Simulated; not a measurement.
**NbCuS2 (NaFeO2 type): one cell, many starting occupations (series 2)**

DFT+U has many self-consistent solutions. How far apart do the states of NbCuS2 (NaFeO2 type) lie when only the starting occupations change? Cell and atoms stay fixed. This structure was made by substitution into a known type, so it needn't be the compound's stable form.

Method: DFT PBE+U (U_eff = 8 eV on Nb d), plane waves, PAW.

3 further runs of the same task are left out: 3 that didn't finish.

**1. The structure to begin with**

Symmetry: R-3m, No. 166, trigonal system. Conventional cell: a = 3.676 Å, b = 3.676 Å, c = 20.018 Å, α = 90.00°, β = 90.00°, γ = 120.00°. Around Cu (site symmetry -3m) lie 6 S at 2.92 Å. Nb (site symmetry -3m) has 6 S at 2.51 Å as nearest neighbours. S (site symmetry 3m) is surrounded by 3 Nb at 2.51 Å and 3 Cu at 2.92 Å.

Structure file:

```
Cu Nb S
1.0
     1.83799    1.06117    6.67262
    -1.83799    1.06117    6.67262
     0.00000   -2.12233    6.67262
Cu Nb S
1 1 2
Direct
  0.50000 0.50000 0.50000
  0.00000 0.00000 0.00000
  0.26670 0.26670 0.26670
  0.73330 0.73330 0.73330
```

Magnetic order typed: ferromagnetic.

The runs: random orbitals: drawn by pairs, first filling; from atoms, default search; random orbitals: single harmonics, second filling; random orbitals: single harmonics, first filling.

An earlier series on this cell reached its lowest free state from «natural orbitals of the symmetric run, filled by rank», perhaps among other starts.

**2. Random orbitals: drawn by pairs, first filling**

Input file input.yaml:

```yaml
crystal:
  lattice:
    - [1.83799371, 1.06116616, 6.67261853]
    - [-1.83799371, 1.06116616, 6.67261853]
    - [0.0, -2.12233232, 6.67261853]
  atoms:
    - { symbol: Cu, position: [0.5, 0.5, 0.5] }
    - { symbol: Nb, position: [0.0, 0.0, 0.0], spin: 2.0 }
    - { symbol: S, position: [0.2667, 0.2667, 0.2667] }
    - { symbol: S, position: [0.7333, 0.7333, 0.7333] }
basis:
  ecutwfc: 420
  ecutrho_ratio: 4
kpoints:
  mp_grid: { grid: [6, 6, 6] }
hamiltonian:
  xc: pbe
  hubbard:
    sites:
      - { site: 1, l: d, u_eff: 8.0, starting_ns: [{ spin: up, occupation_matrix: s1up }, { spin: down, occupation_matrix: s1down }] }
    occupation_matrices:
      s1up:
        matrix:
          - [0.02, 0.0, 0.0, 0.0, 0.0]
          - [0.0, 0.02, 0.0, 0.0, 0.0]
          - [0.0, 0.0, 0.97, 0.0, 0.0]
          - [0.0, 0.0, 0.0, 0.02, 0.0]
          - [0.0, 0.0, 0.0, 0.0, 0.97]
      s1down:
        matrix:
          - [0.02, 0.0, 0.0, 0.0, 0.0]
          - [0.0, 0.02, 0.0, 0.0, 0.0]
          - [0.0, 0.0, 0.02, 0.0, 0.0]
          - [0.0, 0.0, 0.0, 0.02, 0.0]
          - [0.0, 0.0, 0.0, 0.0, 0.02]
    ns_hold: until_converged
scf:
  occupations: { method: gaussian, width: 0.05 }
  lower_state_search: "off"
  max_iter: 150
output:
  forces: true
  stress: true
  eigenvalues: true
  populations: true
  hubbard: { sites: [{ site: 1, l: d }] }
magnetization:
  spin_polarized: true
```

The typed matrices put 0.97 on the chosen orbitals and 0.02 on the others, and are held until the SCF converges, then released.

Launch:

```sh
dft run input.yaml --threads 2 --pin off --max-ram 3072MiB --backend cpu --events-out ev --progress --plain --runs-dir out
```

What it wrote:

```text
Warning: crystal.symmetry: narrowed to the stabiliser of the occupation matrices — unitary ops 12 → 4; lowered by the specified shell (site 1, l: d); largest admitted image defect 8.9e-16, smallest excluded 7.1e-1 — at a splitting's scale: the group the occupation matrices' own texture admits
Warning: RAYON_NUM_THREADS=2 ignored (pool sized by the plan → 2); use --threads N
basis.fft_grid_basis auto: the FFT boxes are laid along the combinations [[1, 0, -1], [0, 1, -1], [0, 0, 1]] of the cell's own vectors, 3.676, 3.676 and 7.002 Å long. The dense box has 25×25×48 points. Along the cell's own vectors, as sized, it would have 48×48×48, 3.69 times as many. Of the 12 symmetry operations that the crystal satisfies within crystal.symmetry.tolerance (time reversal apart; of a slab, those that keep its plane) the dense box along the cell's own vectors carries 12, and the one as laid loses 8 of those. basis.fft_grid_basis: typed keeps the cell's own vectors: state it where this run's energies or levels are differenced outside the engine with another run's, or held beside a run that keeps those vectors.
Cu: projections on atomic orbitals take those of the free atom [Ne] 3s2 3p6 3d10 4s1, of charge +0.00 (hamiltonian.pseudopotentials.projection_atoms); the dataset's partial waves leave at most 2.0e-6 of an orbital's norm unspanned inside its sphere
Nb: projections on atomic orbitals take those of the free atom [Ar 3d10] 4s2 4p6 4d4 5s1, of charge +0.00 (hamiltonian.pseudopotentials.projection_atoms); the dataset's partial waves leave at most 4.9e-6 of an orbital's norm unspanned inside its sphere
S: projections on atomic orbitals take those of the free atom [Ne] 3s2 3p4, of charge +0.00 (hamiltonian.pseudopotentials.projection_atoms); the dataset's partial waves leave at most 1.6e-7 of an orbital's norm unspanned inside its sphere
Engine: dft, aarch64-unknown-linux-gnu
Pseudopotentials: kind: paw
Pseudopotential: Cu, paw, valence charge 19, recommended cutoff 420 eV (normal), Cu.paw
Pseudopotential: Nb, paw, valence charge 13, recommended cutoff 420 eV (normal), Nb.paw
Pseudopotential: S, paw, valence charge 6, recommended cutoff 420 eV (normal), S.paw
Functional definition: PBE
  parameter kappa = 0.804
  parameter beta = 0.06672455060314922
  exchange = pbe_x(kappa = kappa, mu = beta*pi^2/3)
  correlation = pbe_c(beta = beta)
Crystal: 4 atoms, lattice volume = 78.086 Å³
Basis set: ecut = 420 eV, 1529 PW (Γ), FFT grids on a1−a3, a2−a3, a3, exchange–correlation on 50×50×96 points (8 copies of the dense FFT grid, shifted against one another)
Bands: 28, of which v1, the nominal top of the filled ones, is band 22 counted from 1 (21 counted from 0)
Symmetry: 4 space group operations
k-points: 68 of 216
Non-local potential: Cu, projectors of the file, l = 0: 3, l = 1: 2, l = 2: 3, l = 3: 1
Non-local potential: Nb, projectors of the file, l = 0: 3, l = 1: 2, l = 2: 2, l = 3: 1
Non-local potential: S, projectors of the file, l = 0: 2, l = 1: 2, l = 2: 2
PAW form: soft (Blöchl's): semilocal exchange-correlation on the pseudo side does not see the compensation charge
PAW one-centre angular grid: Cu, 590 points (default); XC on 64 Gauss nodes
PAW one-centre angular grid: Nb, 590 points (default); XC on 64 Gauss nodes
PAW one-centre angular grid: S, 110 points (default); XC on 64 Gauss nodes
Initial density: superposition of atomic densities (chi_scale 0.1, normalization cell, long waves kept (reshape's long-wave potential 0.11 eV rms))
Starting moments: Σ|m| = 2 μB on 1 of 4 sites
Initial wavefunctions: pseudopotential atomic-orbital guess
Functional: x = pbe(κ = 0.804, μ = 0.2195149727645171), c = pbe(β = 0.06672455060314922)
SCF iter   1: F=—  HF=-12974.628350 eV  |F-HF|=—  |Δ(HF+E_count)|=         —  Δρ=5.19e-2 (↑5.19e-2 ↓4.28e-2)  dr2=7.11e0  dr2_m=5.05e-1  M=2.000 μB ∫|m|=2.032 μB  β_m=0.30  ethr=3.10e-3  ⟨swp⟩=6.0  Hψ=16269  notcnv=0
preconditioner: auto → Resta (q_TF=auto, 2.480 Å⁻¹)  ε∞=9.1  [insulator: Δε(μ)=0.113 eV  Ē_g=7.807 eV  σ=0.050 eV  W_gap=0.74  n_scr=22 (ndim 8)  ℏωp=22.2 eV  f_vac=0.000  D(μ)=0.20/eV (n_scr^D=0)  ε∞_Penn≈9.1]
spin=Collinear: Resta preconditioning applied to the charge; magnetization (m = ρ↑ − ρ↓) channel mixes plain (no charge-response kernel on spin).
SCF iter   2: F=—  HF=-12973.845697 eV  |F-HF|=—  |Δ(HF+E_count)|=   7.83e-1  Δρ=3.43e-2 (↑3.43e-2 ↓2.71e-2)  dr2=2.16e0  dr2_m=2.63e-1  M=2.000 μB ∫|m|=2.046 μB  β_m=0.30  ethr=3.10e-3  ⟨swp⟩=2.4  Hψ=7203  notcnv=0  defer=190
SCF iter   3: F=—  HF=-12973.481494 eV  |F-HF|=—  |Δ(HF+E_count)|=   3.64e-1  Δρ=2.14e-2 (↑2.14e-2 ↓1.80e-2)  dr2=9.10e-1  dr2_m=1.33e-1  M=2.000 μB ∫|m|=2.063 μB  β_m=0.30  ethr=3.10e-3  ⟨swp⟩=2.1  Hψ=6604  notcnv=0  defer=190
SCF iter   4: F=—  HF=-12973.358781 eV  |F-HF|=—  |Δ(HF+E_count)|=   1.23e-1  Δρ=1.11e-2 (↑1.04e-2 ↓1.11e-2)  dr2=4.81e-2  dr2_m=6.59e-2  M=2.000 μB ∫|m|=2.085 μB  β_m=0.30  ethr=2.07e-3  ⟨swp⟩=2.1  Hψ=6016  notcnv=0  defer=190
SCF iter   5: F=—  HF=-12973.402379 eV  |F-HF|=—  |Δ(HF+E_count)|=   4.36e-2  Δρ=8.45e-3 (↑8.43e-3 ↓8.45e-3)  dr2=3.85e-2  dr2_m=3.67e-2  M=2.000 μB ∫|m|=2.088 μB  β_m=0.30  ethr=1.09e-4  ⟨swp⟩=2.1  Hψ=7709  notcnv=0  defer=189
SCF iter   6: F=—  HF=-12973.414101 eV  |F-HF|=—  |Δ(HF+E_count)|=   1.17e-2  Δρ=5.43e-3 (↑5.35e-3 ↓5.43e-3)  dr2=4.79e-3  dr2_m=1.95e-2  M=2.000 μB ∫|m|=2.094 μB  β_m=1.00  ethr=8.74e-5  ⟨swp⟩=2.0  Hψ=5026  notcnv=0  defer=189
SCF iter   7: F=—  HF=-12973.436038 eV  |F-HF|=—  |Δ(HF+E_count)|=   2.19e-2  Δρ=1.16e-3 (↑1.16e-3 ↓1.01e-3)  dr2=1.44e-3  dr2_m=2.93e-4  M=2.000 μB ∫|m|=2.111 μB  β_m=1.00  ethr=1.09e-5  ⟨swp⟩=2.2  Hψ=6723  notcnv=0  defer=189
SCF iter   8: F=—  HF=-12973.436275 eV  |F-HF|=—  |Δ(HF+E_count)|=   2.37e-4  Δρ=2.78e-4 (↑2.78e-4 ↓2.66e-4)  dr2=1.67e-4  dr2_m=5.95e-6  M=2.000 μB ∫|m|=2.114 μB  β_m=1.00  ethr=3.27e-6  ⟨swp⟩=2.5  Hψ=6877  notcnv=0  defer=189
SCF iter   9: F=—  HF=-12973.436454 eV  |F-HF|=—  |Δ(HF+E_count)|=   1.79e-4  Δρ=6.22e-5 (↑6.22e-5 ↓5.83e-5)  dr2=7.05e-6  dr2_m=4.48e-7  M=2.000 μB ∫|m|=2.115 μB  β_m=0.30  ethr=3.79e-7  ⟨swp⟩=2.0  Hψ=5223  notcnv=0  defer=190
Mixer restart at iter 9: flushing history
spin-set hold released at iteration 9 (site moments contracting): the magnetisation degrees of freedom join the quasi-Newton model from the next iteration; the mixer history was flushed
[... 22 lines left out ...]
SCF iter  31: F=—  HF=-12976.151903 eV  |F-HF|=—  |Δ(HF+E_count)|=   9.69e-5  Δρ=1.10e-4 (↑1.10e-4 ↓7.15e-5)  dr2=1.48e-5  dr2_m=1.33e-6  M=2.000 μB ∫|m|=2.217 μB  β_m=0.83  ethr=8.08e-11  ⟨swp⟩=5.0  Hψ=13356  notcnv=0  defer=211
SCF iter  32: F=—  HF=-12976.151918 eV  |F-HF|=—  |Δ(HF+E_count)|=   1.43e-5  Δρ=6.92e-5 (↑6.92e-5 ↓2.68e-5)  dr2=5.10e-6  dr2_m=8.45e-7  M=2.000 μB ∫|m|=2.217 μB  β_m=0.92  ethr=8.08e-11  ⟨swp⟩=4.2  Hψ=10234  notcnv=0  defer=210
SCF iter  33: F=—  HF=-12976.151928 eV  |F-HF|=—  |Δ(HF+E_count)|=   1.04e-5  Δρ=1.48e-5 (↑1.48e-5 ↓4.82e-6)  dr2=1.35e-7  dr2_m=4.69e-8  M=2.000 μB ∫|m|=2.217 μB  β_m=0.96  ethr=8.08e-11  ⟨swp⟩=3.9  Hψ=9450  notcnv=0  defer=210
SCF iter  34: F=—  HF=-12976.151929 eV  |F-HF|=—  |Δ(HF+E_count)|=   1.33e-6  Δρ=1.56e-5 (↑1.56e-5 ↓2.92e-6)  dr2=2.37e-7  dr2_m=4.30e-8  M=2.000 μB ∫|m|=2.217 μB  β_m=0.98  ethr=8.08e-11  ⟨swp⟩=10.9  Hψ=17349  notcnv=0
SCF iter  35: F=—  HF=-12976.151932 eV  |F-HF|=—  |Δ(HF+E_count)|=   2.12e-6  Δρ=1.31e-5 (↑1.31e-5 ↓7.05e-6)  dr2=1.53e-7  dr2_m=2.29e-8  M=2.000 μB ∫|m|=2.218 μB  β_m=0.99  ethr=8.08e-11  ⟨swp⟩=3.0  Hψ=7678  notcnv=0
SCF iter  36: F=—  HF=-12976.151934 eV  |F-HF|=—  |Δ(HF+E_count)|=   2.17e-6  Δρ=1.05e-5 (↑1.05e-5 ↓2.15e-6)  dr2=5.04e-8  dr2_m=2.02e-8  M=2.000 μB ∫|m|=2.218 μB  β_m=0.42  ethr=8.08e-11  ⟨swp⟩=5.9  Hψ=15589  notcnv=0
SCF iter  37: F=—  HF=-12976.151937 eV  |F-HF|=—  |Δ(HF+E_count)|=   3.10e-6  Δρ=8.37e-6 (↑8.37e-6 ↓2.47e-6)  dr2=3.52e-8  dr2_m=1.31e-8  M=2.000 μB ∫|m|=2.218 μB  β_m=0.44  ethr=8.08e-11  ⟨swp⟩=6.2  Hψ=15730  notcnv=0
iter 38 did not close the SCF: its close was put off for a magnetic moment that had not settled (scf_convergence_deferred on its scf_iter line)
SCF iter  38: F=-12976.151941 eV  HF=-12976.151941 eV  |F-HF|=5.35e-8  |Δ(HF+E_count)|=   3.71e-6  Δρ=4.84e-6 (↑4.84e-6 ↓1.91e-6)  dr2=1.30e-8  dr2_m=4.59e-9  M=2.000 μB ∫|m|=2.218 μB  β_m=0.97  ethr=8.00e-11  ⟨swp⟩=7.2  Hψ=17177  notcnv=0
SCF iter  39: F=-12976.151942 eV  HF=-12976.151942 eV  |F-HF|=2.42e-9  |Δ(HF+E_count)|=   1.93e-6  Δρ=1.55e-6 (↑1.55e-6 ↓1.10e-6)  dr2=2.18e-9  dr2_m=3.66e-10  M=2.000 μB ∫|m|=2.217 μB  ethr=2.95e-11  ⟨swp⟩=3.6  Hψ=18450  notcnv=0
WARN: hamiltonian.hubbard: on 1 of 2 specified blocks the occupation matrix of this SCF's result fails the test of the specified filling. At site 1 ↑ (sites count from 0 in the list of atoms of the cell that this SCF solves) the least filled combination of the orbitals specified full has occupation 0.622, and the fullest combination of the orbitals specified empty has occupation 0.746; the filling counts as kept where the first is at least 0.75 and exceeds the second by more than 0.25. The state of this SCF's result may not hold the specified filling, though these bounds can also misjudge a state that does. This warning does not say which state is lower in energy, or whether the specified filling is a self-consistent state at all; see hamiltonian.hubbard.sites[].starting_ns, Limitations, and scf.initial_density.shell_occupations in the input reference
SCF 1 converged in 39 iterations: F = -12976.151942 eV  dr2 = 2.18e-9
SCF converged after 39 iterations
Magnetization: 2.0000 μB (23.0000 up, 21.0000 down)
Absolute magnetization: 2.2240 μB (∫|ρ↑−ρ↓|, with the PAW one-centre terms)
Spin contamination: 0.0287 ħ² per cell (⟨S²⟩ above its minimum at these occupations)
Per-site moments (μB) at R_I (Å): [(0.01394858104255959, 1.203631727010887), (1.358995888920729, 1.0340073826874052), (-0.03544342737823294, 1.0340073826874052), (-0.03544342737823285, 1.0340073826874054)]
Free energy (F): -12976.151942 eV
Harris-Foulkes:  -12976.151942 eV  (|F-HF|=2.42e-9)
Internal energy: -12976.151942 eV  (E = F + TS)
E sigma→0 (E₀):  -12976.151942 eV
Fermi energy:    9.860317 eV
--- Per-component energies (eV) ---
  E_band       = -618.023485
  E_kinetic    = 912.613944
  E_local      = -6715.568442  (includes V_loc(G=0)·N_el)
  E_nonlocal   = 591.104381
  E_hartree    = 2853.468843
  E_xc         = -456.453766
  E_vxc        = -499.306909  (∫ρ·V_xc dr)
  E_hubbard    = 4.865001  (on-site DFT+U / exact-exchange correction)
  E_vhub       = -4.813129  (the Hubbard potential's part of the band-sum identity)
  E_paw        = -5958.649478  (= ΣΔE_a)
  E_vpaw       = -608.987551  (= ΣTr[D̂ρ^β])
  E_aug_tail   = 0.000290  (compensation charges beyond the density's cutoff)
  E_ewald      = -4207.532718
  E_smearing   = -0.000000  (= −TS)
  E_closure    = -0.000000  (closes the sum)
  Σ components = -12976.151942   (vs F -12976.151942, Δ=0.00e0)
--- Specified on-site occupations, and those of the state reported ---
  electrons in the specified blocks: 2.1000 specified, 3.6358 found
  site 1 (l=d) ↑: largest change of an orbital's occupation 0.7988; electrons 2.0000 specified, 2.8299 found; spectral distance 0.5253
  site 1 (l=d) ↓: largest change of an orbital's occupation 0.2754; electrons 0.1000 specified, 0.8059 found; spectral distance 0.3997
--- Forces (eV/Å), atoms counted from 1 ---
  atom   1  Cu    -0.00000000     0.00000000     0.00000000
  atom   2  Nb     0.00000000     0.00000000     0.00000000
  atom   3  S     -0.00000000     0.00001925    -2.75759294
  atom   4  S      0.00000000    -0.00001925     2.75759294
  max |Σ_I F_I| component: 4.44e-16 eV/Å
--- Stress (GPa, compression-positive) ---
       10.310788      -0.000000      -0.000000
       -0.000000      10.311209      -0.000090
       -0.000000      -0.000090       2.930011
  P = ⅓ Tr σ = 7.8507 GPa (78.507 kbar)
--- Band table (eV; the first three rows and the last of 136) ---
  k-point 0 ↑: bands = ["-101.1268", "-58.5651", "-58.5636", "-58.5635", "-46.4385", "-22.7806", "-22.4627", "-22.4626", "-4.2228", "-2.7392", "4.0665", "4.1063", "4.1064", "6.3831", "6.3832", "7.7585", "8.3289", "8.4675", "8.4675", "8.5029", "8.5029", "8.5754", "8.5754", "10.4479", "12.6990", "13.8498", "13.8499", "13.9550"]
  k-point 1 ↑: bands = ["-101.1271", "-58.5652", "-58.5636", "-58.5636", "-46.4394", "-22.7739", "-22.5005", "-22.4718", "-3.9400", "-2.7367", "3.4460", "4.4380", "4.4673", "5.9041", "6.0467", "7.5596", "7.9165", "8.3048", "8.4140", "8.5475", "8.5644", "8.9519", "9.0537", "10.7998", "12.5851", "13.4040", "13.4813", "15.2085"]
  k-point 2 ↑: bands = ["-101.1277", "-58.5652", "-58.5638", "-58.5637", "-46.4387", "-22.7596", "-22.5774", "-22.4893", "-3.2916", "-2.7239", "2.4222", "4.9163", "5.0318", "5.4612", "6.0754", "6.8947", "7.7052", "8.0071", "8.3822", "8.6708", "8.6864", "9.0476", "9.0493", "11.0990", "12.8889", "13.2704", "14.4794", "14.9546"]
  k-point 67 ↓: bands = ["-101.1313", "-58.5760", "-58.5617", "-58.5617", "-45.3592", "-21.8872", "-21.0588", "-21.0586", "-4.0481", "-2.9315", "5.4372", "5.7126", "6.3635", "6.3635", "7.8559", "7.8559", "8.4157", "8.5457", "8.5457", "9.1657", "9.1657", "12.5199", "13.3082", "13.3668", "13.3668", "14.8321", "14.8322", "14.8516"]
Occupation matrices written to <dir>
--- Löwdin populations: 4 sites ---
  site symbol       q [e]    m [muB]
     0     Cu     18.4658     0.0374
     1     Nb     12.1915     2.0670
     2      S      6.5754    -0.0690
     3      S      6.5754    -0.0690
  spilling = 0.004361 (of n_electrons = 44.000000)
--- Occupation matrices: 1 shell (run DFT+U table (all-electron-ortho-atomic); ε = 3.76e-3) ---
  Nb1 d_4D: site group D3d (-3m)
  Nb1 d_4D up     Tr n = 2.8299  λ = 0.095 0.387 0.387 0.980 0.980  [z2 1.00 (T2g 1.00) A1g(1.00) | 2× yz 0.30 (Eg 1.00) Eg(1.00) | 2× x2-y2 0.30 (T2g 1.00) Eg(1.00)]
  Nb1 d_4D dn     Tr n = 0.8059  λ = 0.070 0.070 0.074 0.295 0.295  [2× xy 0.31 (T2g 1.00) Eg(1.00) | z2 1.00 (T2g 1.00) A1g(1.00) | 2× xz 0.31 (Eg 1.00) Eg(1.00)]
  specified occupation → Nb1 d_4D up: matrix, ‖Δ‖_F = 1.1838, Tr Δ = -0.8299, displaced = 1.1522, d_λ = 0.5253; orbital distance = 1.4142
  specified occupation → Nb1 d_4D dn: matrix, ‖Δ‖_F = 0.3997, Tr Δ = -0.7059, displaced = 0.3529, d_λ = 0.3997; orbital distance = 0.0000
  Tr n, λ and their labels are of the run-group-symmetrised matrices; stabiliser: 12 of 24 elements of G0×{1,Θ} (closed), max defect 2.3e-4 at τ = 8.0e-4
```

It took 86 s on 2 threads of Arm Neoverse N1, shared host; peak memory 0.62 GiB.

Result: a gap on the mesh of 1.18 eV, pressure 7.9 GPa, moments in spheres Nb 1.36 μB, largest force component 2.76 eV/Å, 4 symmetry operations imposed. The program reports that the typed filling wasn't kept.

How the shells are filled (orbitals counted by the eigenvalues of the occupation matrices):

```
         shell  channel  electrons  over 0.8  0.2 to 0.8  under 0.2
Nb 4d (atom 2)       up       2.83         2           2          1
Nb 4d (atom 2)     down       0.81         0           2          3
```

(Part 1 of 4 ends here.)
